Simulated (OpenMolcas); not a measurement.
# A workflow on Si2NH6F (SMILES F[SiH2]N[SiH3]), part 2 of 3

OpenMolcas 26.06. The steps go on from the part before.

### Step 5. An energy scan at SC-NEVPT2(2,2)/ANO-R1 (sfX2C, RICD fitting, pt2 variant SC-NEVPT2) (run 4)

The input, step4.inp:

```
* FH6NSi2 NEVPT2
>>> EXPORT MOLCAS_PRINT=2
>>> COPY $CurrDir/step2.RasOrb $Project.RasOrb
>>> ForEach K in (1, 2, 3, 4, 5, 6, 7, 8, 9)

&GATEWAY
  Coord
  $CurrDir/point$K.xyz
  Basis
  ANO-R1
  Group
  NoSym
  RICD

&SEWARD

&RASSCF
  FileOrb
  $Project.RasOrb
  Spin
  1
  Nactel
  2 0 0
  Inactive
  24
  Ras2
  2
  OrbListing
  Nothing

&CASPT2
  SC-NEVPT2
  Frozen
  12
>>> EndDo
```

The run is started by

```console
$ export MOLCAS_MEM=1860
$ pymolcas step4.inp > step4.log
```

Log:

```text
--- Start Module: gateway ---

                                              &GATEWAY

                       available to each process: 1.9 GB of memory, 1 thread

++    Symmetry information:
      ---------------------

                    Character Table for C1

                             E
                    a        1  x, y, xy, Rz, z, xz, Ry, yz, Rx, I
--

++    Basis set information:
      ----------------------

      Basis set label: F.ANO-R...3S2P1D.

      Electronic valence basis set:
      ------------------
      Associated Effective Charge   9.000000 au
      Associated Actual Charge      9.000000 au
      Nuclear Model: Finite nucleus - Gaussian distribution
        Gaussian exponent, Xi/bohr**(-2):  5.35469E+08

      Shell  nPrim  nBasis  Cartesian Spherical Contaminant
         s      13       3        X
         p       8       2        X
         d       4       1                 X

      Basis set label: SI.ANO-R...4S3P1D.

      Electronic valence basis set:
      ------------------
      Associated Effective Charge  14.000000 au
      Associated Actual Charge     14.000000 au
      Nuclear Model: Finite nucleus - Gaussian distribution
        Gaussian exponent, Xi/bohr**(-2):  4.34677E+08

      Shell  nPrim  nBasis  Cartesian Spherical Contaminant
         s      16       4        X
         p      11       3        X
         d       7       1                 X

      Basis set label: N.ANO-R...3S2P1D.

      Electronic valence basis set:
      ------------------
      Associated Effective Charge   7.000000 au
      Associated Actual Charge      7.000000 au
      Nuclear Model: Finite nucleus - Gaussian distribution
        Gaussian exponent, Xi/bohr**(-2):  6.28656E+08

      Shell  nPrim  nBasis  Cartesian Spherical Contaminant
         s      13       3        X
         p       8       2        X
         d       4       1                 X

      Basis set label: SI.ANO-R...4S3P1D.

      Electronic valence basis set:
      ------------------
      Associated Effective Charge  14.000000 au
      Associated Actual Charge     14.000000 au
      Nuclear Model: Finite nucleus - Gaussian distribution
        Gaussian exponent, Xi/bohr**(-2):  4.34677E+08

      Shell  nPrim  nBasis  Cartesian Spherical Contaminant
         s      16       4        X
         p      11       3        X
         d       7       1                 X

      Basis set label: H.ANO-R...2S1P.

      Electronic valence basis set:
      ------------------
      Associated Effective Charge   1.000000 au
      Associated Actual Charge      1.000000 au
      Nuclear Model: Finite nucleus - Gaussian distribution
        Gaussian exponent, Xi/bohr**(-2):  2.12482E+09

      Shell  nPrim  nBasis  Cartesian Spherical Contaminant
         s       7       2        X
         p       4       1        X
--

++    Molecular structure info:
      -------------------------

                    ************************************************
                    **** Cartesian Coordinates / bohr, angstrom ****
                    ************************************************

     Center  Label                x              y              z                     x              y              z
        1      F1              -2.781822       2.061803      -3.486422             -1.472077       1.091059      -1.844935
        2      SI2             -0.539662       2.642893      -1.538492             -0.285577       1.398559      -0.814135
        3      N3               1.141816       0.003702      -0.763704              0.604223       0.001959      -0.404135
[... 6 lines of this table left out ...]
       10      H10             -1.577878      -1.108402       3.140848             -0.834977      -0.586541       1.662065

                    ***************************************
                    *    InterNuclear Distances / bohr    *
                    ***************************************

               1 F1            2 SI2           3 N3            4 SI4           5 H5            6 H6
    1 F1       0.000000
    2 SI2      3.026446        0.000000
    3 N3       5.200376        3.223817        0.000000
    4 SI4      7.410633        5.845914        3.275381        0.000000
[... 5 lines of this table left out ...]
   10 H10      7.444487        6.086570        4.886618        2.803400        8.347519        5.326507

               7 H7            8 H8            9 H9           10 H10
    7 H7       0.000000
    8 H8       5.612771        0.000000
    9 H9       5.652857        4.537526        0.000000
   10 H10      6.601208        4.595174        4.588075        0.000000

                    *******************************************
                    *    InterNuclear Distances / angstrom    *
                    *******************************************

               1 F1            2 SI2           3 N3            4 SI4           5 H5            6 H6
    1 F1       0.000000
    2 SI2      1.601527        0.000000
    3 N3       2.751920        1.705971        0.000000
    4 SI4      3.921538        3.093524        1.733257        0.000000
[... 5 lines of this table left out ...]
   10 H10      3.939453        3.220874        2.585887        1.483496        4.417317        2.818666

               7 H7            8 H8            9 H9           10 H10
    7 H7       0.000000
    8 H8       2.970150        0.000000
    9 H9       2.991363        2.401156        0.000000
   10 H10      3.493209        2.431661        2.427905        0.000000

[... 136 lines left out ...]
                                         RASSCF iterations: Energy and convergence statistics
[... 22 lines left out ...]
      conf/sym  11     Coeff  Weight
[... 24 lines left out ...]
      Final state energy(ies):
[... 94 lines left out ...]
      Spin density orbitals for root   1 are written to the SPDORB.1 file
[... 93 lines left out ...]
      Reference energy:        -736.7589811250
[... 16 lines left out ...]
      Total energy:            -737.3068733150
[... 309 lines left out ...]
      Convergence after 10 iterations
[... 16 lines left out ...]
      Natural orbitals and occupation numbers for root  1
[... 23 lines left out ...]
::    RASSCF root number  1 Total energy:   -736.76918527
[... 103 lines left out ...]
 ###    WARNING: User changed nr of frozen orbitals.                         ###
[... 84 lines left out ...]
      Total energy:            -737.3168461559
[... 15 lines left out ...]
      Reference weight:           0.85643
[... 314 lines left out ...]
      Note: transformation to natural orbitals
[... 12 lines left out ...]
      *                                                    Final results                                                     *
[... 20 lines left out ...]
      Von Neumann Entropy (Root   1) =  0.09809
[... 148 lines left out ...]
      Imaginary shift                            0.00
[... 40 lines left out ...]
      Reference weight:           0.85601
[... 27 lines left out ...]
::    SC-NEVPT2 Root  1     Total energy:   -737.31135801
[... 303 lines left out ...]
      printout of CI-coefficients larger than  0.05 for root  1
[... 12 lines left out ...]
++    Final optimization conditions:
[... 46 lines left out ...]
      Dipole Moment (debye):
[... 136 lines left out ...]
 Compute H0 matrices for state    1
[... 29 lines left out ...]
  FINAL SC-NEVPT2 RESULT:
[... 234 lines left out ...]
      Nuclear repulsion energy =  225.08424129
[... 90 lines left out ...]
      energy=    -736.708702
[... 15 lines left out ...]
      RASSCF energy for state  1                   -736.70870177
[... 102 lines left out ...]
      Natural orbitals for root   1 are written to the RASORB.1 file
[... 92 lines left out ...]
  FINAL PC-NEVPT2 RESULT:
[... 15 lines left out ...]
      Reference energy:        -736.7087017749
[... 301 lines left out ...]
                                         RASSCF iterations: Energy and convergence statistics
[... 22 lines left out ...]
      conf/sym  11     Coeff  Weight
[... 24 lines left out ...]
      Final state energy(ies):
[... 93 lines left out ...]
      Spin density orbitals for root   1 are written to the SPDORB.1 file
[... 93 lines left out ...]
      Reference energy:        -736.6720109747
[... 16 lines left out ...]
      Total energy:            -737.2176745110
[... 308 lines left out ...]
      Convergence after  9 iterations
[... 16 lines left out ...]
      Natural orbitals and occupation numbers for root  1
[... 23 lines left out ...]
::    RASSCF root number  1 Total energy:   -736.64379278
[... 102 lines left out ...]
 ###    WARNING: User changed nr of frozen orbitals.                         ###
[... 84 lines left out ...]
      Total energy:            -737.1881945759
[... 15 lines left out ...]
      Reference weight:           0.85480
[... 314 lines left out ...]
      Note: transformation to natural orbitals
[... 12 lines left out ...]
      *                                                    Final results                                                     *
[... 20 lines left out ...]
      Von Neumann Entropy (Root   1) =  0.90669
[... 147 lines left out ...]
      Imaginary shift                            0.00
[... 40 lines left out ...]
      Reference weight:           0.85519
[... 27 lines left out ...]
::    SC-NEVPT2 Root  1     Total energy:   -737.17111925
[... 303 lines left out ...]
      printout of CI-coefficients larger than  0.05 for root  1
[... 12 lines left out ...]
++    Final optimization conditions:
[... 46 lines left out ...]
      Dipole Moment (debye):
[... 14 lines left out ...]
++    LoProp analysis:
      ----------------

++    Static properties:
      ------------------

      LoProp Charges per center

                   F1       SI2      N3       SI4      H5       H6       H7       H8       H9       H10
      Nuclear      9.0000  14.0000   7.0000  14.0000   1.0000   1.0000   1.0000   1.0000   1.0000   1.0000
      Electronic  -9.4883 -13.1605  -7.9096 -13.4051  -1.0077  -1.0916  -0.6482  -1.1000  -1.1004  -1.0887

      Total       -0.4883   0.8395  -0.9096   0.5949  -0.0077  -0.0916   0.3518  -0.1000  -0.1004  -0.0887
--

      Natural Bond Order analysis for root number:  1

++    Natural Bond Order analysis
      ---------------------------
      Based on LoProp computed density
      -------------------------------------------------------------------------------------
      Atom A       Atom B       Bond Order | Atom A       Atom B       Bond Order
        SI2          H6             0.796  |   SI4          H9             0.810
        SI4          H8             0.806  |   SI4          H10            0.810
      -------------------------------------------------------------------------------------
      NBO located      6.442 electrons involved in    4 bonds.
      NBO located      1.000 non-bonded electrons on atom F1
      NBO located      1.009 non-bonded electrons on atom F1
      NBO located      0.982 non-bonded electrons on atom SI2
      NBO located      1.000 non-bonded electrons on atom SI2
      NBO located      0.998 non-bonded electrons on atom SI2
      NBO located      0.999 non-bonded electrons on atom SI2
      NBO located      0.999 non-bonded electrons on atom SI2
      NBO located      0.996 non-bonded electrons on atom N3
      NBO located      0.975 non-bonded electrons on atom SI4
      NBO located      1.000 non-bonded electrons on atom SI4
      NBO located      0.999 non-bonded electrons on atom SI4
      NBO located      0.993 non-bonded electrons on atom SI4
      NBO located      0.992 non-bonded electrons on atom SI4
      The remaining    8.689 electrons are to be considered as diffuse
--

--

      Average orbitals are written to the RASORB file
      Natural orbitals for root   1 are written to the RASORB.1 file
      Spin density orbitals for root   1 are written to the SPDORB.1 file

--- Stop Module: rasscf /rc=_RC_ALL_IS_WELL_ ---
--- Module rasscf spent 2 seconds ---

--- Start Module: caspt2 ---

                                              &CASPT2

                       available to each process: 1.9 GB of memory, 1 thread

 ###############################################################################
 ###    WARNING: User changed nr of frozen orbitals.                         ###
 ###############################################################################

++    Wave function specifications:
      -----------------------------

      Number of closed shell electrons          24
      Number of electrons in active shells       2
      Max number of holes in RAS1 space          0
      Max number of electrons in RAS3 space      0
      Number of inactive orbitals               12
      Number of active orbitals                  2
      Number of secondary orbitals              68
      Spin quantum number                      0.0
      State symmetry                             1
      Number of CSFs                             3
      Number of CASSCF root(s) available         1
      NEVPT2 state passed to geometry opt.       1
      A file JOBMIX will be created
      This is a CASSCF or RASSCF reference function
--

++    Orbital specifications:
      -----------------------

      Symmetry species                           1
                                                 a
      Frozen orbitals                           12
      Inactive orbitals                         12
      Active orbitals                            2
      Secondary orbitals                        68
      Deleted orbitals                           0
      Number of basis functions                 94
--

++    NEVPT2 specifications:
      ----------------------

      Type of calculation                        SS-NEVPT2
      Internal contraction for energies          partially and strongly contracted
                                                 (PC-NEVPT2 and SC-NEVPT2)
      Denominator threshold for SC-NEVPT2        1.00E-09
      Fock operator                              state-specific
      0th-order Hamiltonian                      DYALL
      IPEA shift                                 0.00
      Real shift                                 0.00
      Imaginary shift                            0.00
      The input orbitals will be transformed to quasi-canonical
--

--------------------------------------------------------------------------------
 Estimated memory requirements:
  POLY3 :                   250070
  RHS:                      642872
  SIGMA :                   615976
  PRPCTL:                        0
 Available workspace:    232484812

++ NEVPT2 computation for group   1

********************************************************************************
 Multi-State initialization phase begins for group   1
--------------------------------------------------------------------------------
********************************************************************************
 Compute H0 matrices for state    1
--------------------------------------------------------------------------------
--------------------------------------------------------------------------------
 H0 matrices have been computed.

********************************************************************************
  NEVPT2 EQUATION SOLUTION
--------------------------------------------------------------------------------

  Total nr of NEVPT2 parameters:
   Before reduction:      480680
   After  reduction:      469744

 Variance of |WF0>:       2.1902548369
-----------------------------------------------------------------------------------------------------------------------------

  FINAL PC-NEVPT2 RESULT:

      Reference energy:        -736.6231956113
      E2 (Non-variational):      -0.5422989819
      E2 (Variational):          -0.5422989819
      Total energy:            -737.1654945932
      Residual norm:              0.0000000000
      Reference weight:           0.85551

      Contributions to the PC-NEVPT2 correlation energy
      Active & Virtual Only:         -0.0000465226
      One Inactive Excited:          -0.0188908501
      Two Inactive Excited:          -0.5233616092

  FINAL SC-NEVPT2 RESULT:

      Reference energy:        -736.6231956113
      E2 (Non-variational):      -0.5422942251
      E2 (Variational):          -0.5422942251
      Total energy:            -737.1654898363
      Residual norm:              0.0000000000
      Reference weight:           0.85552

      Contributions to the SC-NEVPT2 correlation energy
      Active & Virtual only:         -0.0000465671
      One Inactive Excited:          -0.0188864418
      Two Inactive Excited:          -0.5233612161

   (Skip denominator check etc. with SC-NEVPT2 wavefunction)

   (Skipping property calculation,
    use PROP keyword to activate)
--

  Total SC-NEVPT2 energies:
::    SC-NEVPT2 Root  1     Total energy:   -737.16548984

  A NEW JOBIPH FILE NAMED 'JOBMIX' IS PREPARED.
********************************************************************************
--- Stop Module: caspt2 /rc=_RC_ALL_IS_WELL_ ---

>>> END FOREACH

.##################.
.# Happy landing! #.
.##################.

    Timing: Wall=65.19 User=60.45 System=4.60
```

Run time: 66 s. Hardware: 1 thread of Arm Neoverse V2, shared host; peak memory 0.084 GiB.

The scan, from its lowest point:

```csv
H5–Si2 (Å),energy (kJ/mol)
1.332,26.1
1.480,0.0
1.628,14.4
1.850,70.4
2.147,161.6
2.517,260.3
2.961,337.8
3.553,382.6
4.441,397.4
```

(Continued in part 3 of 3.)
